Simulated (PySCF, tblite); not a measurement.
# C4H13B2NO: geometry, infrared bands and NMR shifts

Wanted: the infrared bands and NMR shifts of C4H13B2NO (`BNBC(C)(C)OC`), by calculation.

Programs: tblite 0.8.0 and PySCF 2.14.0, with density-fitted response routines of our own. Each step states its level of theory. These are calculated values for one molecule in the gas phase, unless marked as measured. Atoms are numbered from 0 throughout.

**1. Starting geometry**

21 atoms, charge 0, multiplicity 1; geometry from: force field or distance geometry start.

Bonds of the start (Å): B0–N1 1.54, N1–B2 1.52, B2–C3 1.60, C3–C4 1.52, C3–C5 1.50, C3–O6 1.37, O6–C7 1.38, B0–H8 1.19, B0–H9 1.18, N1–H10 1.05, B2–H11 1.15, C4–H12 1.11, C4–H13 1.10, C4–H14 1.12, C5–H15 1.12, C5–H16 1.10, C5–H17 1.12, C7–H18 1.12, C7–H19 1.11, C7–H20 1.11.

**2. Geometry optimisation with GFN2-xTB**

Job settings and geometry (Å):

```
{"job": {"kind": "relax", "xc": "GFN2-xTB", "basis": "xTB"}, "charge": 0, "multiplicity": 1}
B      3.254500    -0.800300    -0.805200
N      1.816900    -1.256200    -0.475100
B      1.186300    -0.093600     0.282500
C     -0.383900     0.194800     0.172100
C     -0.493100     1.520800    -0.554900
C     -0.936200     0.311000     1.564100
O     -0.897300    -0.853900    -0.547600
C     -2.262600    -0.807600    -0.747100
H      4.121700    -1.241600    -0.128600
H      3.349500     0.335000    -1.126800
H      1.889800    -2.021600     0.238400
H      1.841800     0.556600     0.972500
H      0.023400     2.314300     0.020300
H     -1.535300     1.817600    -0.715800
H      0.076600     1.394200    -1.511900
H     -0.820000    -0.666300     2.098200
H     -1.970300     0.698800     1.588300
H     -0.318400     1.062700     2.125600
H     -2.846600    -0.813300     0.203800
H     -2.564500     0.083500    -1.333700
H     -2.541200    -1.717900    -1.319700
```

Launch:

```bash
> OMP_NUM_THREADS=1 python probes_run.py task.json out
```

The driver reads the jobs from task.json and runs them one after another.

Standard output:

```text
step      E/eV     max force
  0    -669.66444    3.468
  1    -670.15265    2.394
  2    -670.39774    1.829
  3    -670.50480    1.193
  4    -670.76462    1.283
  5    -670.88344    1.084
  6    -670.98699    1.021
  7    -671.07437    1.005
  8    -671.16355    1.049
  9    -671.22141    1.273
 10    -671.26398    0.683
 11    -671.30394    0.503
 12    -671.32573    0.537
 13    -671.38142    0.722
 14    -671.43584    0.667
 15    -671.48556    0.700
 16    -671.53504    0.914
 17    -671.60113    0.659
 18    -671.63144    0.436
 19    -671.65076    0.344
 20    -671.67619    0.553
 21    -671.70063    0.606
 22    -671.72308    0.374
 23    -671.73718    0.318
 24    -671.75083    0.348
 25    -671.76195    0.354
 26    -671.77633    0.318
 27    -671.78809    0.332
 28    -671.80686    0.371
 29    -671.83491    0.452
 30    -671.86357    0.497
 31    -671.88649    0.314
 32    -671.89236    0.456
 33    -671.90309    0.541
 34    -671.90948    0.238
 35    -671.91618    0.176
 36    -671.92615    0.174
 37    -671.93129    0.144
 38    -671.93836    0.139
 39    -671.94116    0.121
 40    -671.94491    0.130
 41    -671.94847    0.132
 42    -671.95233    0.127
 43    -671.95580    0.159
 44    -671.95926    0.151
 45    -671.96275    0.133
 46    -671.96604    0.141
 47    -671.96842    0.101
 48    -671.96980    0.093
 49    -671.97070    0.090
 50    -671.97154    0.083
 51    -671.97249    0.074
 52    -671.97361    0.080
 53    -671.97476    0.068
 54    -671.97567    0.067
 55    -671.97650    0.066
 56    -671.97734    0.075
 57    -671.97805    0.062
 58    -671.97860    0.053
 59    -671.97907    0.051
 60    -671.97954    0.045
 61    -671.98007    0.055
 62    -671.98066    0.056
 63    -671.98119    0.053
 64    -671.98157    0.041
 65    -671.98181    0.033
 66    -671.98200    0.029
 67    -671.98220    0.032
 68    -671.98236    0.030
 69    -671.98248    0.025
 70    -671.98256    0.022
 71    -671.98266    0.027
 72    -671.98279    0.035
 73    -671.98293    0.028
 74    -671.98307    0.027
 75    -671.98323    0.029
 76    -671.98343    0.043
 77    -671.98367    0.049
 78    -671.98387    0.035
 79    -671.98401    0.036
 80    -671.98412    0.034
 81    -671.98422    0.028
 82    -671.98430    0.026
 83    -671.98436    0.020
 84    -671.98439    0.017
 85    -671.98443    0.014
 86    -671.98446    0.012
 87    -671.98448    0.010
```

Relaxation path: (not every step is listed)

```
step  energy from step 0 (eV)  largest force (eV/Å)
   0                   0.0000                3.4683
   1                  -0.4882                2.3944
   2                  -0.7333                1.8291
   3                  -0.8404                1.1929
   4                  -1.1002                1.2833
   5                  -1.2190                1.0837
   6                  -1.3225                1.0210
   7                  -1.4099                1.0047
   8                  -1.4991                1.0493
  15                  -1.8211                0.6997
  22                  -2.0586                0.3738
  29                  -2.1705                0.4523
  36                  -2.2617                0.1738
  43                  -2.2914                0.1590
  50                  -2.3071                0.0828
  57                  -2.3136                0.0624
  64                  -2.3171                0.0406
  71                  -2.3182                0.0272
  78                  -2.3194                0.0354
  82                  -2.3199                0.0262
  83                  -2.3199                0.0195
  84                  -2.3199                0.0170
  85                  -2.3200                0.0136
  86                  -2.3200                0.0117
  87                  -2.3200                0.0100
```

Close pairs (by a distance rule), those that changed most:

```
  bond  before (Å)  after (Å)  change (Å)
 B0–N1       1.544      1.407      -0.137
 N1–B2       1.524      1.402      -0.122
 C3–O6       1.372      1.441      +0.069
 C3–C5       1.502      1.540      +0.038
C5–H17       1.123      1.086      -0.037
N1–H10       1.049      1.014      -0.035
C4–H14       1.121      1.088      -0.033
C5–H15       1.120      1.088      -0.032
```

The next job starts from the end point, and lists it.

**3. Infrared spectrum with GFN2-xTB**

Job settings and geometry (Å):

```
{"job": {"kind": "ir", "xc": "GFN2-xTB", "basis": "xTB"}, "charge": 0, "multiplicity": 1}
B      3.346510    -1.061190    -0.441636
N      1.968665    -0.792661    -0.347938
B      1.307382     0.256501     0.306872
C     -0.301968     0.333989     0.218730
C     -0.692316     1.606829    -0.557089
C     -0.914936     0.401486     1.629525
O     -0.736935    -0.850977    -0.476191
C     -2.110788    -1.000607    -0.727907
H      3.713820    -1.996688    -1.044100
H      4.101377    -0.338914     0.084298
H      1.336255    -1.436290    -0.811075
H      1.907046     1.072681     0.890126
H     -0.214311     2.468519    -0.100367
H     -1.769428     1.766865    -0.545233
H     -0.357449     1.530270    -1.589481
H     -0.767226    -0.546805     2.141697
H     -1.981036     0.621044     1.592712
H     -0.425498     1.184853     2.200654
H     -2.707451    -0.991838     0.189857
H     -2.492577    -0.234264    -1.411001
H     -2.218055    -1.975863    -1.202925
```

Standard output:

```text
mode    cm-1     km/mol
  1      41.0      4.19
  2      50.5      0.12
  3     124.8      5.17
  4     128.5      1.71
  5     157.9      1.99
  6     224.3      0.30
  7     231.0      0.74
  8     274.8      2.89
  9     285.4      2.07
 10     308.0      0.05
 11     350.1      2.48
 12     352.8      0.46
 13     411.5      7.06
 14     423.6      8.85
 15     560.6      0.60
 16     736.1     14.15
 17     747.5    115.88
 18     864.5    158.05
 19     870.8     24.27
 20     901.5     17.75
 21     904.1     39.32
 22     938.8      6.82
 23     945.8      1.91
 24     995.5      6.10
 25    1049.7     26.57
 26    1065.0     71.64
 27    1099.3     22.28
 28    1127.8      4.68
 29    1132.5     11.65
 30    1150.5     33.28
 31    1165.8     37.67
 32    1213.2     11.00
 33    1256.4     24.51
 34    1262.9      7.75
 35    1385.3      2.84
 36    1398.9      3.10
 37    1406.6     29.79
 38    1426.1    640.83
 39    1476.8      2.00
 40    1487.0      3.07
 41    1490.3      0.79
 42    1504.4      0.20
 43    1506.4      7.22
 44    1507.5      2.41
 45    2619.3    164.80
 46    2650.9     13.18
 47    2659.7    264.04
 48    2918.0     56.35
 49    2938.4     43.80
 50    3005.5      2.05
 51    3007.4     35.27
 52    3009.4     91.55
 53    3030.2     33.83
 54    3033.4     23.39
 55    3047.5      3.86
 56    3052.2     55.56
 57    3386.3      3.97
```

Which atoms move in the most intense modes:

```csv
cm⁻¹,km/mol,atoms
748,115.9,"H11 48 %, B2 39 %"
864,158.1,"H9 36 %, H8 35 %, B0 26 %"
1065,71.6,"O6 48 %, C7 39 %"
1426,640.8,"N1 48 %, B2 20 %, B0 12 %, H10 11 %"
2619,164.8,"H8 75 %, H9 20 %"
2660,264.0,"H9 57 %, H11 22 %, H8 11 %"
2918,56.4,"H19 64 %, H18 27 %"
3009,91.5,"H13 57 %, H16 34 %"
```

**4. NMR shieldings: PBE0/pcSseg-1**

Same as in step 3 but for these lines:

```diff
@@ -1,2 +1,2 @@
-{"job": {"kind": "ir", "xc": "GFN2-xTB", "basis": "xTB"}, "charge": 0, "multiplicity": 1}
+{"job": {"kind": "nmr", "xc": "PBE0", "basis": "pcSseg-1"}, "charge": 0, "multiplicity": 1}
 B      3.346510    -1.061190    -0.441636
```

With the program's defaults for keys left out, this is: GIAO PBE0/pcSseg-1 NMR shielding, non-relativistic, gas phase.

Standard output:

```text
coarse grid: 16728 points
cycle   1  E = -339.3764961734  dE =  6.694e-01  |g| = 6.258e-01  |ddm| = 3.742e+00
cycle   2  E = -339.3195756966  dE =  5.692e-02  |g| = 8.509e-01  |ddm| = 1.301e+00
cycle   3  E = -339.4586666842  dE = -1.391e-01  |g| = 1.073e-01  |ddm| = 8.508e-01
cycle   4  E = -339.4607803477  dE = -2.114e-03  |g| = 3.446e-02  |ddm| = 9.877e-02
cycle   5  E = -339.4610391563  dE = -2.588e-04  |g| = 7.756e-03  |ddm| = 3.076e-02
cycle   6  E = -339.4610522233  dE = -1.307e-05  |g| = 2.305e-03  |ddm| = 7.539e-03
cycle   7  E = -339.4610532103  dE = -9.869e-07  |g| = 6.676e-04  |ddm| = 1.637e-03
final grid: 159288 points
cycle   8  E = -339.5164350507  dE = -6.719e-05  |g| = 1.275e-02  |ddm| = 3.777e-02
cycle   9  E = -339.5164077261  dE =  2.732e-05  |g| = 1.781e-02  |ddm| = 2.071e-02
cycle  10  E = -339.5164687452  dE = -6.102e-05  |g| = 1.674e-03  |ddm| = 1.216e-02
cycle  11  E = -339.5164693373  dE = -5.921e-07  |g| = 3.072e-04  |ddm| = 1.849e-03
cycle  12  E = -339.5164693559  dE = -1.858e-08  |g| = 9.871e-05  |ddm| = 3.549e-04
cycle  13  E = -339.5164693578  dE = -1.950e-09  |g| = 3.407e-05  |ddm| = 8.713e-05
cycle  14  E = -339.5164693581  dE = -2.406e-10  |g| = 8.051e-06  |ddm| = 2.826e-05
converged SCF energy = -339.5164693581

GIAO shielding tensors (ppm)
atom      isotropic    diamagn.    paramagn.     s11        s22        s33       span
  0 B       49.610     192.486    -142.876      6.166     24.663    118.001    111.834
  1 N       79.574     324.516    -244.942    -85.172     64.070    259.824    344.996
  2 B       46.882     195.324    -148.442      5.730     33.282    101.634     95.904
  3 C      113.575     247.274    -133.700     80.622    104.014    156.088     75.466
  4 C      165.691     250.775     -85.084    144.223    164.285    188.564     44.341
  5 C      164.950     250.334     -85.384    144.037    162.320    188.492     44.456
  6 O      298.196     401.779    -103.583    241.061    292.603    360.925    119.863
  7 C      137.103     244.138    -107.035    110.294    117.506    183.510     73.216
  8 H       26.180      28.713      -2.533     24.238     26.527     27.776      3.538
  9 H       26.207      29.476      -3.268     23.668     26.656     28.297      4.629
 10 H       23.250      34.720     -11.471     18.270     22.332     29.147     10.877
 11 H       26.298      32.518      -6.220     23.671     26.256     28.966      5.295
 12 H       30.553      31.685      -1.133     26.825     28.306     36.527      9.703
 13 H       30.070      32.287      -2.217     26.497     29.153     34.558      8.061
 14 H       30.808      32.156      -1.348     26.802     28.260     37.364     10.562
 15 H       30.709      31.917      -1.208     26.808     28.009     37.309     10.501
 16 H       30.009      32.200      -2.191     26.343     29.205     34.479      8.136
 17 H       30.447      31.524      -1.077     26.697     28.214     36.430      9.733
 18 H       28.250      30.653      -2.403     23.624     26.806     34.321     10.697
 19 H       28.261      30.593      -2.332     23.759     26.554     34.471     10.712
 20 H       28.044      29.567      -1.523     23.457     25.953     34.721     11.265
```

Wall time 42 s (1 thread of Arm Neoverse V1, shared host); peak memory 0.91 GiB.

Shifts follow as δ = σ(reference) − σ, with reference shieldings (ppm) from runs at the same level and on the same kind of geometry: 1H TMS 31.72, 13C TMS 186.9, 15N NH3 267.7, 17O H2O 336.1, 11B BF3·OEt2 100.1. The references are single molecules in the gas phase, so shifts against H2O, NH3, PH3, H3PO4 or CFCl3 are not on the usual liquid scales and can be off by tens of ppm. Atoms listed in one row are averaged.

```csv
atoms,environment,σ (ppm),δ (ppm),δ scaled to CDCl3
C3,fully substituted sp3 carbon bonded to B and O,113.6,73.4,69.7
C7,methyl carbon bonded to O,137.1,49.8,46.7
"C4, C5",methyl carbon,165.3,21.6,19.2
H10,hydrogen on a nitrogen bonded to 2 B,23.25,8.47,–
"H8, H9",hydrogen on a boron bonded to N,26.19,5.52,–
H11,"hydrogen on a boron bonded to C, N",26.30,5.42,–
"H18, H19, H20",hydrogen on a methyl carbon bonded to O,28.19,3.53,3.44
"H12, H13, H14, H15, H16, H17",hydrogen on a methyl carbon,30.43,1.28,1.32
B2,"boron bonded to C, N, H",46.9,53.2,–
B0,"boron bonded to N, 2 H",49.6,50.5,–
N1,"nitrogen bonded to 2 B, H",79.6,188.2,–
O6,ether oxygen,298.2,37.9,–
```

The scaled column applies a straight-line fit of computed shieldings to shifts measured in CDCl3 (root-mean-square error 0.16 ppm for H, 1.9 ppm for C).

The run also stored atomic charges by several schemes (e):

```csv
atoms,Mulliken,IAO,Hirshfeld,ESP fit
B0,0.16,0.06,0.15,0.33
N1,-0.48,-0.41,-0.20,-0.40
B2,0.40,0.20,0.17,0.20
C3,-0.28,0.10,0.03,0.47
"C4, C5",-0.21,-0.43,-0.13,-0.55
O6,-0.55,-0.41,-0.13,-0.35
C7,-0.01,-0.20,-0.04,-0.22
```

Mayer bond orders: B0–N1 1.24, N1–B2 1.25, B2–C3 0.88, C3–C4 1.02, C3–C5 1.02, C3–O6 0.85, O6–C7 0.93.

**5. What came out**

| quantity | value |
| --- | --- |
| strongest single infrared mode (GFN2-xTB) | 1426 cm⁻¹, 641 km/mol |
| zero-point energy (GFN2-xTB) | 109.1 kcal/mol |
| 13C shifts against TMS (PBE0/pcSseg-1, means over atoms taken as alike) | 73.4, 49.8, 21.6 ppm |
| 1H shifts against TMS (PBE0/pcSseg-1, means over atoms taken as alike) | 8.47, 5.52, 5.42, 3.53, 1.28 ppm |
| 11B shifts against BF3·OEt2 (PBE0/pcSseg-1) | 53.2, 50.5 ppm |
| 15N shifts against NH3 (PBE0/pcSseg-1) | 188.2 ppm |
| 17O shifts against H2O (PBE0/pcSseg-1) | 37.9 ppm |

**Reading.** Over 87 steps the energy fell by 2.320 eV; of the close pairs, B0–N1 changed most, 1.544 to 1.407 Å. No mode is imaginary among the 57: a minimum at this level. The strongest single mode, at 1426 cm⁻¹, is carried by N1, B2, B0, H10. GFN2-xTB is a fitted tight-binding method: band positions and strengths are rough. Its intensities can rank the bands wrongly. C3 (fully substituted sp3 carbon bonded to B and O) lies farthest downfield among carbon, at 73.4 ppm; pulled downfield by the heteroatom. At PBE0/pcSseg-1: The largest span, 345 ppm, is at N1, where the paramagnetic term is -245 ppm.
